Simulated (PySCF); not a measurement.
# FeCl₄: ligand-field states, part 2 of 3

PySCF 2.14.0. Atoms count from 0.

## Step 5: Ligand-field states: state-averaged CASSCF (angle to the S4 axis at 60°)

Job settings and geometry (Å):

```
{"job": {"kind": "lf", "basis": {"metal": "x2c-TZVPall", "ligand": "x2c-SVPall"}, "nevpt": true, "reuse": true}, "charge": 0, "metal": "Fe", "open_shell": "d4"}
Fe     0.000000     0.000000     0.000000
Cl     1.331910     1.331910     1.087500
Cl    -1.331910    -1.331910     1.087500
Cl    -1.331910     1.331910    -1.087500
Cl     1.331910    -1.331910    -1.087500
```

Method: state-averaged CASSCF of the metal d shell, SC-NEVPT2 on the averaged canonical orbitals, state-interaction spin-orbit coupling.

Standard output:

```text
basis functions 120, electrons 94, active (4e, 5o)
start from the orbitals of the previous structure
stage 1: DIIS on the effective Fock matrix, level shift 0.30
cycle   1  E = -3112.0808048494  dE = -3.112e+03  max|g| = 2.454e+00
cycle   2  E = -3113.7295764737  dE = -1.649e+00  max|g| = 5.009e-01
cycle   3  E = -3113.6748341844  dE =  5.474e-02  max|g| = 7.603e-01
cycle   4  E = -3113.6478801531  dE =  2.695e-02  max|g| = 4.940e-01
cycle   5  E = -3113.1997757522  dE =  4.481e-01  max|g| = 8.557e-01
cycle   6  E = -3111.6693465471  dE =  1.530e+00  max|g| = 1.826e+00
cycle   7  E = -3109.1432528450  dE =  2.526e+00  max|g| = 2.564e+00
cycle   8  E = -3108.2289648310  dE =  9.143e-01  max|g| = 2.470e+00
cycle   9  E = -3108.1257105556  dE =  1.033e-01  max|g| = 2.469e+00
cycle  10  E = -3108.5061852934  dE = -3.805e-01  max|g| = 2.561e+00
cycle  11  E = -3108.7372613604  dE = -2.311e-01  max|g| = 2.565e+00
cycle  12  E = -3108.8790449077  dE = -1.418e-01  max|g| = 2.497e+00
cycle  13  E = -3108.9144490801  dE = -3.540e-02  max|g| = 2.442e+00
cycle  14  E = -3109.4084867065  dE = -4.940e-01  max|g| = 2.116e+00
cycle  15  E = -3110.6358192194  dE = -1.227e+00  max|g| = 1.842e+00
stage 2: quasi-Newton rotations from the point of smallest gradient
cycle  17  E = -3113.8477848251  dE = -1.999e-01  max|g| = 2.125e-01
cycle  18  E = -3113.9615593415  dE = -1.138e-01  max|g| = 2.028e-01
cycle  20  E = -3114.0767671677  dE = -1.152e-01  max|g| = 8.007e-02
cycle  21  E = -3114.1078368424  dE = -3.107e-02  max|g| = 7.627e-02
cycle  23  E = -3114.1185345816  dE = -1.070e-02  max|g| = 3.110e-02
cycle  25  E = -3114.1196033814  dE = -1.069e-03  max|g| = 1.696e-02
cycle  26  E = -3114.1204801134  dE = -8.767e-04  max|g| = 7.579e-03
cycle  27  E = -3114.1206870788  dE = -2.070e-04  max|g| = 2.799e-03
cycle  28  E = -3114.1207368654  dE = -4.979e-05  max|g| = 1.902e-03
cycle  29  E = -3114.1207478629  dE = -1.100e-05  max|g| = 1.022e-03
cycle  30  E = -3114.1207499494  dE = -2.087e-06  max|g| = 2.651e-04
cycle  31  E = -3114.1207503224  dE = -3.729e-07  max|g| = 1.324e-04
cycle  32  E = -3114.1207503964  dE = -7.400e-08  max|g| = 6.582e-05
cycle  33  E = -3114.1207504069  dE = -1.049e-08  max|g| = 2.111e-05
cycle  34  E = -3114.1207504083  dE = -1.446e-09  max|g| = 7.471e-06
converged average energy = -3114.1207504083

 mult deg   label        CASSCF/cm-1   NEVPT2/cm-1
   1   1   1A1                 0.0           0.0
   5   1   5B2            -24592.7        7226.4
   3   2   3E              -7471.7       11064.8
   5   2   5E             -19141.4       15581.5
   1   2   1E                -72.5       17615.4
   3   2   3E              -5118.5       17811.7
   3   1   3A2             -4758.8       18426.8
   3   1   3B2             -6710.6       23798.2
   1   1   1A2              2532.5       24236.1
   3   1   3A2             -5957.5       24350.7
   3   1   3A1             -5690.5       25163.0
   3   1   3B2             -1042.9       26536.8
   3   1   3A2              -282.3       29967.0
   3   1   3B1             -1307.5       30932.8
   3   2   3E                240.1       31267.6
   3   2   3E              -1619.1       31314.2
   1   1   1B2              1395.9       31837.5
   5   1   5B1            -10270.7       31885.7
   1   1   1A1              3797.0       32157.4
   5   1   5A1             -8876.6       33169.9
   1   2   1E               4661.4       33780.9
   3   1   3B2              3920.1       33922.9
   1   1   1B1              4721.9       34540.2
   3   2   3E               1281.2       36857.1
   3   2   3E               3196.6       37289.2
   1   2   1E              10803.5       37663.4
   1   1   1B2              9725.8       38832.9
   1   1   1A2              8269.6       39775.0
   3   1   3B1              5166.0       40930.1
   1   1   1B1              9243.1       41574.2
   3   2   3E               8168.5       41757.9
   1   2   1E               8506.6       42667.3
   3   1   3B2             10166.3       42712.8
   1   1   1A1             10050.5       42946.9
   3   2   3E              10217.8       43570.5
   3   1   3A2              5552.1       43677.8
   1   2   1E              13369.3       44980.5
   1   1   1B2             16235.5       45060.9
   1   1   1B2             13421.2       45101.8
   3   1   3A2             15742.9       46176.8
   3   1   3B1              8059.2       46427.7
   3   1   3A1              8309.3       47025.6
   3   1   3A1             10524.6       47101.4
   1   2   1E              16187.9       48617.3
   3   1   3B1             15577.2       49029.7
   1   1   1A1             14647.2       49608.9
   1   1   1A1             17343.6       50270.4
   3   1   3A1             16050.2       50354.1
   1   1   1B1             15578.1       50816.0
   3   2   3E              15291.0       51212.7
   3   1   3B1             25356.1       51315.9
   1   1   1B1             19647.6       51926.2
   3   2   3E              26399.8       51948.4
   1   1   1A1             20852.9       52315.7
   1   1   1A2             21335.4       52756.8
   1   2   1E              23850.9       54145.2
   3   1   3A2             28509.4       54275.3
   1   1   1B1             24349.9       54336.7
   1   1   1B2             27922.2       54497.0
   3   1   3B2             29472.2       55071.0

spin-orbit levels / cm-1
      0.00  x1  1A1 1.00
   7204.75  x1  5B2 0.99
   7204.80  x1  5B2 0.99
   7231.17  x2  5B2 0.99
   7240.09  x1  5B2 1.00
  11086.27  x1  3E 0.98
  11090.42  x1  3E 0.99
  11097.48  x2  3E 0.99
  11106.77  x1  3E 1.00
  11129.91  x1  3E 0.99
  15448.07  x2  5E 0.98
  15489.35  x1  5E 0.97
  15551.65  x1  5E 0.99
  15585.69  x2  5E 0.98
  15635.86  x1  5E 0.99
  15644.15  x1  5E 0.99
  15701.25  x2  5E 1.00
  17517.49  x2  1E 0.78 3E 0.21
  17838.70  x1  3E 0.99
  17840.46  x1  3E 0.97
  17849.44  x1  3E 0.99
  17851.89  x1  3E 0.99
  17935.71  x2  3E 0.76 1E 0.20 3A2 0.03
  18526.45  x1  3A2 0.96
  18544.37  x2  3A2 0.94
  23829.04  x1  3B2 1.00
  23831.39  x2  3B2 1.00
  24256.48  x1  1A2 0.99
  24376.93  x3  3A2 1.00
  25187.03  x2  3A1 0.99
```

Wall time 9.4 s (1 thread of Arm Neoverse V1, shared host); peak memory 0.31 GiB.

Warnings kept with the result: strongly covalent, metal-shell active space is small for this complex.

From this job:

```
             quantity     value
spin-orbit constant ζ  325 cm⁻¹
```

Powder susceptibility:

```
T (K)  χT (cm³ K/mol)  μ(eff)
    2           0.000    0.05
   20           0.003    0.15
  100           0.015    0.34
  300           0.043    0.59
```

## Step 6: Ligand-field states: state-averaged CASSCF (angle to the S4 axis at 65°)

Job settings and geometry (Å):

```
{"job": {"kind": "lf", "basis": {"metal": "x2c-TZVPall", "ligand": "x2c-SVPall"}, "nevpt": true, "reuse": true}, "charge": 0, "metal": "Fe", "open_shell": "d4"}
Fe     0.000000     0.000000     0.000000
Cl     1.393863     1.393863     0.919195
Cl    -1.393863    -1.393863     0.919195
Cl    -1.393863     1.393863    -0.919195
Cl     1.393863    -1.393863    -0.919195
```

Method: state-averaged CASSCF of the metal d shell, SC-NEVPT2 on the averaged canonical orbitals, state-interaction spin-orbit coupling.

Standard output:

```text
basis functions 120, electrons 94, active (4e, 5o)
start from the orbitals of the previous structure
stage 1: DIIS on the effective Fock matrix, level shift 0.30
cycle   1  E = -3113.4508262035  dE = -3.113e+03  max|g| = 1.115e+00
cycle   2  E = -3113.9268301761  dE = -4.760e-01  max|g| = 2.564e-01
cycle   3  E = -3113.7614096060  dE =  1.654e-01  max|g| = 6.902e-01
cycle   4  E = -3113.7914432828  dE = -3.003e-02  max|g| = 4.432e-01
cycle   5  E = -3113.1842245454  dE =  6.072e-01  max|g| = 8.989e-01
cycle   6  E = -3111.9050264347  dE =  1.279e+00  max|g| = 1.488e+00
cycle   7  E = -3109.6950474429  dE =  2.210e+00  max|g| = 2.604e+00
cycle   8  E = -3108.4554179978  dE =  1.240e+00  max|g| = 2.309e+00
cycle   9  E = -3108.0983843549  dE =  3.570e-01  max|g| = 2.447e+00
cycle  10  E = -3108.2479932911  dE = -1.496e-01  max|g| = 2.449e+00
cycle  11  E = -3108.4146337860  dE = -1.666e-01  max|g| = 2.557e+00
cycle  12  E = -3108.6290610160  dE = -2.144e-01  max|g| = 2.629e+00
cycle  13  E = -3109.3667940110  dE = -7.377e-01  max|g| = 2.605e+00
cycle  14  E = -3110.0276407823  dE = -6.608e-01  max|g| = 2.390e+00
cycle  15  E = -3111.1369167120  dE = -1.109e+00  max|g| = 1.642e+00
stage 2: quasi-Newton rotations from the point of smallest gradient
cycle  18  E = -3114.0227600969  dE = -9.593e-02  max|g| = 2.005e-01
cycle  19  E = -3114.0960440925  dE = -7.328e-02  max|g| = 5.144e-02
cycle  20  E = -3114.1036338856  dE = -7.590e-03  max|g| = 3.273e-02
cycle  21  E = -3114.1086496281  dE = -5.016e-03  max|g| = 1.648e-02
cycle  22  E = -3114.1090433258  dE = -3.937e-04  max|g| = 8.724e-03
cycle  23  E = -3114.1091664857  dE = -1.232e-04  max|g| = 3.073e-03
cycle  24  E = -3114.1091853818  dE = -1.890e-05  max|g| = 1.827e-03
cycle  25  E = -3114.1091914287  dE = -6.047e-06  max|g| = 1.090e-03
cycle  26  E = -3114.1091943499  dE = -2.921e-06  max|g| = 4.495e-04
cycle  27  E = -3114.1091947568  dE = -4.069e-07  max|g| = 1.403e-04
cycle  28  E = -3114.1091948379  dE = -8.107e-08  max|g| = 1.160e-04
cycle  29  E = -3114.1091948653  dE = -2.741e-08  max|g| = 6.787e-05
cycle  30  E = -3114.1091948747  dE = -9.373e-09  max|g| = 3.520e-05
cycle  31  E = -3114.1091948769  dE = -2.252e-09  max|g| = 1.723e-05
cycle  32  E = -3114.1091948775  dE = -5.107e-10  max|g| = 5.101e-06
converged average energy = -3114.1091948775

 mult deg   label        CASSCF/cm-1   NEVPT2/cm-1
   5   1   5B2                 0.0           0.0
   1   1   1A1             27496.9        6792.5
   3   2   3E              19040.6        6924.4
   3   2   3E              22124.8       12118.5
   1   2   1E              26671.7       13902.1
   5   2   5E              10696.2       16010.4
   1   1   1A1             29570.8       16423.5
   3   1   3B2             18587.0       18107.0
   3   1   3A2             19259.0       18340.8
   3   1   3A1             19475.2       18686.5
   3   1   3A2             23709.0       19912.5
   3   1   3B2             25224.5       22960.8
   3   1   3A2             26827.4       23689.4
   1   1   1A2             32400.1       25362.9
   1   1   1B2             26786.8       26033.0
   3   1   3B1             25915.0       26075.7
   1   1   1B1             30962.9       29294.5
   5   1   5B1             17272.8       29495.0
   3   2   3E              25479.8       30064.9
   1   2   1E              32678.8       30721.4
   3   2   3E              29251.0       31727.1
   5   1   5A1             19990.4       32246.2
   3   2   3E              28066.0       32542.0
   3   1   3B2             32990.6       33179.4
   1   1   1A2             34234.9       34042.9
   1   1   1B2             36560.6       34109.2
   3   2   3E              31323.9       34492.5
   1   2   1E              38371.2       34545.0
   1   1   1B1             35168.1       34632.6
   1   2   1E              34248.1       36493.4
   3   1   3A2             42284.6       39004.6
   1   1   1A1             38911.5       39728.3
   3   2   3E              38140.2       40311.9
   3   2   3E              38493.3       40964.7
   3   1   3A2             33308.0       41216.8
   3   1   3B2             39145.3       41238.0
   3   1   3B1             33993.5       42485.5
   1   1   1B2             40576.2       43397.0
   1   2   1E              40397.9       43938.9
   3   1   3B1             37127.2       43964.8
   1   1   1B2             46268.9       44735.5
   3   1   3A1             38515.0       45245.5
   3   1   3A1             36610.1       45285.0
   1   2   1E              45865.3       46754.8
   1   1   1A1             40321.1       46995.0
   3   1   3B1             44296.6       47574.0
   1   1   1B1             43555.0       48771.9
   1   1   1B2             54683.8       49031.1
   1   1   1A1             45714.5       49121.0
   3   1   3A1             44578.4       49354.4
   1   2   1E              52669.5       49771.7
   3   2   3E              43643.9       49948.9
   1   1   1A1             49196.3       50057.6
   1   1   1A2             48283.1       50100.1
   1   1   1B1             47298.6       50385.4
   3   2   3E              54036.1       50517.1
   3   1   3B1             54931.6       50733.7
   3   1   3A2             57431.6       53723.1
   3   1   3B2             58248.2       53760.7
   1   1   1B1             56750.9       55517.1

spin-orbit levels / cm-1
      0.00  x1  5B2 1.00
      0.16  x1  5B2 1.00
     15.07  x2  5B2 1.00
     20.05  x1  5B2 1.00
   6604.42  x1  1A1 0.61 3E 0.38
   6912.92  x1  3E 1.00
   6930.98  x1  3E 1.00
   6954.52  x2  3E 1.00
   6984.95  x1  3E 1.00
   7142.83  x1  3E 0.61 1A1 0.38
  12094.38  x1  3E 0.99
  12106.56  x2  3E 0.99
  12118.56  x1  3E 0.99
  12123.48  x1  3E 0.99
  12135.28  x1  3E 1.00
  13911.21  x2  1E 0.99
  15888.46  x2  5E 0.99
  15952.98  x1  5E 0.99
  16001.10  x1  5E 1.00
  16047.75  x2  5E 0.99
  16089.48  x1  5E 0.99
  16103.14  x1  5E 0.99
  16129.40  x2  5E 1.00
  16487.48  x1  1A1 0.99
  18140.14  x1  3B2 1.00
  18140.47  x2  3B2 0.99
  18365.75  x2  3A2 0.98
  18370.26  x1  3A2 1.00
  18709.72  x1  3A1 1.00
  18711.78  x2  3A1 0.98
```

It took 9.2 s on 1 thread of Arm Neoverse V1, shared host; peak memory 0.31 GiB.

Warnings kept with the result: strongly covalent, metal-shell active space is small for this complex.

From this job:

```
             quantity     value
spin-orbit constant ζ  325 cm⁻¹
```

Powder susceptibility:

```
T (K)  χT (cm³ K/mol)  μ(eff)
    2           2.155    4.15
   20           2.892    4.81
  100           2.980    4.88
  300           2.987    4.89
```

## Step 7: Ligand-field states: state-averaged CASSCF (angle to the S4 axis at 72°)

Job settings and geometry (Å):

```
{"job": {"kind": "lf", "basis": {"metal": "x2c-TZVPall", "ligand": "x2c-SVPall"}, "nevpt": true, "reuse": true}, "charge": 0, "metal": "Fe", "open_shell": "d4"}
Fe     0.000000     0.000000     0.000000
Cl     1.462684     1.462684     0.672112
Cl    -1.462684    -1.462684     0.672112
Cl    -1.462684     1.462684    -0.672112
Cl     1.462684    -1.462684    -0.672112
```

Method: state-averaged CASSCF of the metal d shell, SC-NEVPT2 on the averaged canonical orbitals, state-interaction spin-orbit coupling.

Standard output:

```text
basis functions 120, electrons 94, active (4e, 5o)
start from the orbitals of the previous structure
stage 1: DIIS on the effective Fock matrix, level shift 0.30
cycle   1  E = -3112.8274290990  dE = -3.113e+03  max|g| = 1.300e+00
cycle   2  E = -3113.7616257533  dE = -9.342e-01  max|g| = 3.996e-01
cycle   3  E = -3113.4783808435  dE =  2.832e-01  max|g| = 9.669e-01
cycle   4  E = -3113.9644474314  dE = -4.861e-01  max|g| = 1.287e-01
cycle   5  E = -3114.0114041015  dE = -4.696e-02  max|g| = 2.507e-01
cycle   6  E = -3113.7466759951  dE =  2.647e-01  max|g| = 7.326e-01
cycle   7  E = -3112.7674655972  dE =  9.792e-01  max|g| = 1.392e+00
cycle   8  E = -3110.9747114067  dE =  1.793e+00  max|g| = 1.866e+00
cycle   9  E = -3109.6281336125  dE =  1.347e+00  max|g| = 2.086e+00
cycle  10  E = -3108.9223278847  dE =  7.058e-01  max|g| = 2.276e+00
cycle  11  E = -3108.5488230002  dE =  3.735e-01  max|g| = 2.386e+00
cycle  12  E = -3108.3890732858  dE =  1.597e-01  max|g| = 2.435e+00
cycle  13  E = -3108.2980164574  dE =  9.106e-02  max|g| = 2.460e+00
cycle  14  E = -3108.2195573694  dE =  7.846e-02  max|g| = 2.491e+00
cycle  15  E = -3108.4696517488  dE = -2.501e-01  max|g| = 2.406e+00
stage 2: quasi-Newton rotations from the point of smallest gradient
cycle  17  E = -3114.0448421477  dE = -8.039e-02  max|g| = 1.739e-01
cycle  18  E = -3114.0622769873  dE = -1.743e-02  max|g| = 1.086e-01
cycle  20  E = -3114.0778687343  dE = -1.559e-02  max|g| = 8.751e-02
cycle  22  E = -3114.0830033888  dE = -5.135e-03  max|g| = 4.005e-02
cycle  23  E = -3114.0842819794  dE = -1.279e-03  max|g| = 1.007e-02
cycle  24  E = -3114.0845327428  dE = -2.508e-04  max|g| = 8.314e-03
cycle  25  E = -3114.0846430309  dE = -1.103e-04  max|g| = 1.331e-03
cycle  26  E = -3114.0846494897  dE = -6.459e-06  max|g| = 5.648e-04
cycle  27  E = -3114.0846509964  dE = -1.507e-06  max|g| = 3.045e-04
cycle  28  E = -3114.0846512034  dE = -2.070e-07  max|g| = 1.168e-04
cycle  29  E = -3114.0846512818  dE = -7.840e-08  max|g| = 4.548e-05
cycle  30  E = -3114.0846512926  dE = -1.077e-08  max|g| = 2.264e-05
cycle  31  E = -3114.0846512950  dE = -2.413e-09  max|g| = 1.149e-05
cycle  32  E = -3114.0846512953  dE = -2.997e-10  max|g| = 3.901e-06
converged average energy = -3114.0846512953

 mult deg   label        CASSCF/cm-1   NEVPT2/cm-1
   5   1   5B2                 0.0           0.0
   1   1   1A1             33087.0        7997.9
   3   2   3E              20777.5       13944.4
   3   2   3E              24596.1       17213.6
   3   1   3B2             19205.9       19021.0
   3   1   3A2             19960.1       19270.0
   3   1   3A1             20235.7       19687.7
   1   2   1E              28737.6       21740.0
   3   1   3A2             25815.5       24376.1
   3   1   3B2             26354.5       24479.7
   1   1   1A1             29043.0       25297.7
   5   2   5E              17930.2       26134.5
   3   2   3E              25913.6       26433.7
   1   1   1B2             27669.2       27328.3
   3   1   3B1             28302.9       28312.3
   1   2   1E              36840.2       30384.8
   3   1   3A2             32995.5       31552.3
   1   1   1B1             32962.0       31895.9
   1   1   1B1             36069.6       34336.2
   1   1   1A2             35653.9       34567.3
   1   2   1E              34036.0       34678.9
   1   1   1B2             38336.0       36020.8
   5   1   5B1             21449.0       36081.6
   3   2   3E              32688.8       36739.9
   1   1   1A2             40073.4       37052.0
   3   1   3A2             44068.6       40526.2
   3   2   3E              35264.2       41004.1
   5   1   5A1             26004.1       41217.9
   3   2   3E              36647.9       41218.4
   1   1   1A1             42238.9       42874.1
   1   1   1A1             37923.2       43985.5
   1   2   1E              44369.9       45275.5
   3   1   3B2             39752.5       45733.3
   3   1   3A2             37749.2       46865.2
   1   2   1E              42298.3       47894.2
   3   2   3E              43163.1       47985.8
   3   2   3E              45069.3       48786.8
   1   1   1B2             44562.0       48981.8
   3   1   3B2             46020.6       49413.9
   3   1   3B1             38658.1       50356.1
   3   1   3B1             42552.2       50478.7
   3   1   3A1             41616.1       52608.5
   3   1   3A1             43268.5       52937.6
   1   1   1B2             57759.1       53150.0
   1   2   1E              52350.5       53809.4
   1   1   1B1             47618.1       55229.6
   3   2   3E              48477.8       56039.5
   1   1   1B2             53673.1       56131.5
   1   1   1A1             53491.4       56151.0
   1   1   1A2             51835.4       56572.1
   3   1   3B1             51110.3       57169.6
   1   2   1E              57587.1       57402.9
   1   1   1B1             52040.9       57725.6
   3   1   3A1             50131.9       58144.2
   1   1   1A1             56199.9       60990.1
   1   2   1E              58413.6       61090.9
   3   2   3E              62694.0       61709.9
   3   1   3B1             64681.1       61887.7
   3   1   3B2             64359.4       62042.9
   1   1   1B1             65885.7       63174.9

spin-orbit levels / cm-1
      0.00  x1  5B2 1.00
      0.09  x1  5B2 1.00
     10.64  x2  5B2 1.00
     14.16  x1  5B2 1.00
   7956.69  x1  1A1 0.99
  13904.33  x1  3E 1.00
  13925.20  x1  3E 1.00
  13962.66  x2  3E 1.00
  13999.30  x1  3E 1.00
  14013.81  x1  3E 1.00
  17188.56  x1  3E 0.99
  17200.96  x1  3E 1.00
  17209.04  x2  3E 1.00
  17230.87  x1  3E 1.00
  17252.00  x1  3E 1.00
  19019.02  x2  3B2 0.99
  19040.62  x1  3B2 1.00
  19264.83  x2  3A2 0.98
  19280.74  x1  3A2 1.00
  19689.45  x1  3A1 1.00
  19696.79  x2  3A1 0.99
  21760.88  x2  1E 1.00
  24218.24  x1  3A2 0.91 3E 0.07
  24286.59  x2  3A2 0.91 3E 0.04 3B2 0.03
  24437.74  x1  3B2 0.98
  24459.48  x2  3B2 0.95 3A2 0.04
  25215.10  x1  1A1 0.93 3E 0.05
  26026.68  x2  5E 0.98
  26086.32  x1  5E 0.98
  26092.17  x1  5E 0.99
```

Run time: 9.3 s. Hardware: 1 thread of Arm Neoverse V1, shared host; peak memory 0.31 GiB.

Warnings kept with the result: strongly covalent, metal-shell active space is small for this complex.

Key values:

```
             quantity     value
spin-orbit constant ζ  328 cm⁻¹
```

Powder susceptibility:

```
T (K)  χT (cm³ K/mol)  μ(eff)
    2           2.244    4.24
   20           2.945    4.85
  100           2.992    4.89
  300           2.995    4.89
```

(Part 2 of 3 ends here.)
